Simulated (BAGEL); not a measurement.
# UHF/STO-3G (density fitting with qzvpp-jkfit) run of C2H6AlO (SMILES C[O][Al][CH3])

What is the vertical doublet–quartet gap of C2H6AlO at UHF/STO-3G (density fitting with qzvpp-jkfit)? 

The calculation is run with BAGEL 1.2.2.

2 further runs of the same task are left out: 2 set aside as unsound or not needed.

## Step 1: The structure to begin with

C2H6AlO: 10 atoms, total charge 0, spin state doublet. As SMILES, `C[O][Al][CH3]`. Geometry: relaxed at PBE0-D4/def2-TZVP. This is one conformer, not always the lowest.

Bond lengths: C1–O2 1.396 Å, O2–Al3 1.693 Å, Al3–C4 1.974 Å, C1–H5 1.098 Å, C1–H6 1.095 Å, C1–H7 1.095 Å, C4–H8 1.095 Å, C4–H9 1.091 Å, C4–H10 1.095 Å. Some angles: C1–O2–Al3 137.4°, O2–Al3–C4 118.5°, O2–C1–H5 112.6°, O2–C1–H6 110.2°, O2–C1–H7 110.2°, Al3–C4–H8 109.6°, Al3–C4–H9 112.9°, Al3–C4–H10 109.3°, H5–C1–H6 107.9°, H5–C1–H7 107.9°.

## Step 2: The energy at UHF/STO-3G (density fitting with qzvpp-jkfit)

Contents of calc.json:

```json
{ "bagel": [

{
  "title": "molecule",
  "basis": "sto-3g",
  "df_basis": "qzvpp-jkfit",
  "angstrom": true,
  "geometry": [
    { "atom": "C", "xyz": [    0.021200,    1.722400,   -0.594800 ] },
    { "atom": "O", "xyz": [   -0.571100,    0.614600,   -1.204000 ] },
    { "atom": "Al", "xyz": [   -0.728400,   -1.041800,   -0.892600 ] },
    { "atom": "C", "xyz": [    0.081800,   -1.773600,    0.751900 ] },
    { "atom": "H", "xyz": [    0.534700,    1.465000,    0.340900 ] },
    { "atom": "H", "xyz": [   -0.736600,    2.479500,   -0.366100 ] },
    { "atom": "H", "xyz": [    0.755300,    2.177500,   -1.268400 ] },
    { "atom": "H", "xyz": [    1.134600,   -1.477500,    0.805100 ] },
    { "atom": "H", "xyz": [    0.021800,   -2.861600,    0.805900 ] },
    { "atom": "H", "xyz": [   -0.430200,   -1.355900,    1.625300 ] }
  ]
},
{
  "title": "uhf",
  "nopen": 1
},
{
  "title": "print",
  "file": "orbitals.molden",
  "orbitals": true
}

]}
```

The run is started by

```sh
$ BAGEL_NUM_THREADS=1 BAGEL calc.json > calc.out
```

Standard output:

```text
* using 1 threads per process

  ===============================================================
  ===============================================================

  *** Geometry ***

  { "atom" : "C", "xyz" : [      0.040062,      3.254864,     -1.124009 ] },
  { "atom" : "O", "xyz" : [     -1.079223,      1.161426,     -2.275230 ] },
  { "atom" : "Al", "xyz" : [     -1.376477,     -1.968717,     -1.686770 ] },
  { "atom" : "C", "xyz" : [      0.154580,     -3.351618,      1.420885 ] },
  { "atom" : "H", "xyz" : [      1.010437,      2.768449,      0.644208 ] },
  { "atom" : "H", "xyz" : [     -1.391972,      4.685576,     -0.691829 ] },
  { "atom" : "H", "xyz" : [      1.427310,      4.114879,     -2.396929 ] },
  { "atom" : "H", "xyz" : [      2.144083,     -2.792070,      1.521419 ] },
  { "atom" : "H", "xyz" : [      0.041196,     -5.407640,      1.522930 ] },
  { "atom" : "H", "xyz" : [     -0.812960,     -2.562280,      3.071372 ] },

  Number of auxiliary basis functions:      463

  Since a DF basis is specified, we compute 2- and 3-index integrals:
    o Being stored without compression. Storage requirement is 0.003 GB

  Number of basis functions:       30
  Number of electrons      :       39

    * METHOD: MOLECULE                             0.11

  *** Open-shell HF ***

  === Nuclear Repulsion ===
   147.9646630481

      * DIIS with orbital gradients will be used.

  === UHF iteration (sto-3g) ===
      0       -391.04812323          0.03253592           0.02
      1       -391.13510095          0.01139100           0.02
      2       -391.14752570          0.00402062           0.02
      3       -391.14944372          0.00123288           0.02
      4       -391.15018983          0.00032777           0.02
      5       -391.15028976          0.00013805           0.02
      6       -391.15031339          0.00004313           0.02
      7       -391.15031829          0.00001580           0.02
      8       -391.15031942          0.00000268           0.02
      9       -391.15031954          0.00000112           0.02
     10       -391.15031957          0.00000043           0.02
     11       -391.15031958          0.00000016           0.02
     12       -391.15031958          0.00000005           0.02
     13       -391.15031958          0.00000001           0.02
     14       -391.15031958          0.00000001           0.02
    * SCF iteration converged.

    * S^2 (UHF) is 0.7560

    * Permanent dipole moment:
           (    0.280703,     0.516658,     0.300630) a.u.

    * METHOD: UHF                                  0.39

    * METHOD: PRINT                                0.00

  ===============================================================
```

It took 0.8 s on 1 thread of Intel Xeon 6975P-C (Granite Rapids), shared host; peak memory 0.081 GiB.

## Step 3: The quartet

Contents of job.json:

```json
{ "bagel": [

{
  "title": "molecule",
  "basis": "sto-3g",
  "df_basis": "qzvpp-jkfit",
  "angstrom": true,
  "geometry": [
    { "atom": "C", "xyz": [       0.021200,       1.722400,      -0.594800 ] },
    { "atom": "O", "xyz": [      -0.571100,       0.614600,      -1.204000 ] },
    { "atom": "Al", "xyz": [      -0.728400,      -1.041800,      -0.892600 ] },
    { "atom": "C", "xyz": [       0.081800,      -1.773600,       0.751900 ] },
    { "atom": "H", "xyz": [       0.534700,       1.465000,       0.340900 ] },
    { "atom": "H", "xyz": [      -0.736600,       2.479500,      -0.366100 ] },
    { "atom": "H", "xyz": [       0.755300,       2.177500,      -1.268400 ] },
    { "atom": "H", "xyz": [       1.134600,      -1.477500,       0.805100 ] },
    { "atom": "H", "xyz": [       0.021800,      -2.861600,       0.805900 ] },
    { "atom": "H", "xyz": [      -0.430200,      -1.355900,       1.625300 ] }
  ]
},

{
  "title": "uhf",
  "nopen": 3
},

{
  "title": "print",
  "file": "orbitals.molden",
  "orbitals": true
}

]}
```

The run is started by

```sh
$ BAGEL_NUM_THREADS=1 BAGEL job.json > job.out
```

Standard output:

```text
* using 1 threads per process

  ===============================================================
  ===============================================================

  *** Geometry ***

  { "atom" : "C", "xyz" : [      0.040062,      3.254864,     -1.124009 ] },
  { "atom" : "O", "xyz" : [     -1.079223,      1.161426,     -2.275230 ] },
  { "atom" : "Al", "xyz" : [     -1.376477,     -1.968717,     -1.686770 ] },
  { "atom" : "C", "xyz" : [      0.154580,     -3.351618,      1.420885 ] },
  { "atom" : "H", "xyz" : [      1.010437,      2.768449,      0.644208 ] },
  { "atom" : "H", "xyz" : [     -1.391972,      4.685576,     -0.691829 ] },
  { "atom" : "H", "xyz" : [      1.427310,      4.114879,     -2.396929 ] },
  { "atom" : "H", "xyz" : [      2.144083,     -2.792070,      1.521419 ] },
  { "atom" : "H", "xyz" : [      0.041196,     -5.407640,      1.522930 ] },
  { "atom" : "H", "xyz" : [     -0.812960,     -2.562280,      3.071372 ] },

  Number of auxiliary basis functions:      463

  Since a DF basis is specified, we compute 2- and 3-index integrals:
    o Being stored without compression. Storage requirement is 0.003 GB

  Number of basis functions:       30
  Number of electrons      :       39

    * METHOD: MOLECULE                             0.15

  *** Open-shell HF ***

  === Nuclear Repulsion ===
   147.9646630481

      * DIIS with orbital gradients will be used.

  === UHF iteration (sto-3g) ===
      0       -390.78545752          0.02894421           0.03
      1       -390.87351525          0.01138128           0.02
      2       -390.89169602          0.00493283           0.02
      3       -390.89891514          0.00403398           0.02
      4       -390.90616775          0.00241633           0.02
      5       -390.91038371          0.00094228           0.02
      6       -390.91109588          0.00048378           0.02
      7       -390.91130428          0.00025653           0.02
      8       -390.91135578          0.00006807           0.02
      9       -390.91135753          0.00004048           0.02
     10       -390.91135812          0.00001549           0.02
     11       -390.91135829          0.00001118           0.02
     12       -390.91135837          0.00000992           0.02
     13       -390.91135842          0.00000995           0.02
     14       -390.91135841          0.00000991           0.02
     15       -390.91135826          0.00000917           0.02
     16       -390.91135811          0.00000828           0.02
     17       -390.91135784          0.00000599           0.02
     18       -390.91135769          0.00000346           0.02
     19       -390.91135765          0.00000112           0.02
     20       -390.91135765          0.00000056           0.02
     21       -390.91135765          0.00000025           0.02
     22       -390.91135766          0.00000017           0.02
     23       -390.91135766          0.00000013           0.02
     24       -390.91135766          0.00000010           0.02
     25       -390.91135766          0.00000009           0.02
     26       -390.91135766          0.00000009           0.02
     27       -390.91135766          0.00000006           0.02
     28       -390.91135765          0.00000003           0.02
     29       -390.91135765          0.00000001           0.02
     30       -390.91135765          0.00000001           0.02
    * SCF iteration converged.

    * S^2 (UHF) is 3.7550

    * Permanent dipole moment:
           (   -0.034604,    -1.906619,     0.621172) a.u.

    * METHOD: UHF                                  0.78

    * METHOD: PRINT                                0.00

  ===============================================================
```

Run time: 1.4 s. Hardware: 1 thread of Intel Xeon 6975P-C (Granite Rapids), shared host; peak memory 0.081 GiB.

## Step 4: Results

Level: UHF/STO-3G (density fitting with qzvpp-jkfit).

| quantity | value |
| --- | --- |
| doublet: total energy | -391.15032 Eh |
| doublet: dipole moment | 1.68 D |
| doublet: ⟨S²⟩ | 0.756 |
| quartet: total energy | -390.91136 Eh |
| quartet: dipole moment | 5.10 D |
| quartet: ⟨S²⟩ | 3.755 |
| vertical energy of the quartet above the doublet | 6.502 eV |

What this shows: At this shape the quartet lies 6.50 eV (150 kcal/mol) above the doublet. In a minimal basis such a difference can be off by several eV, whatever the method.
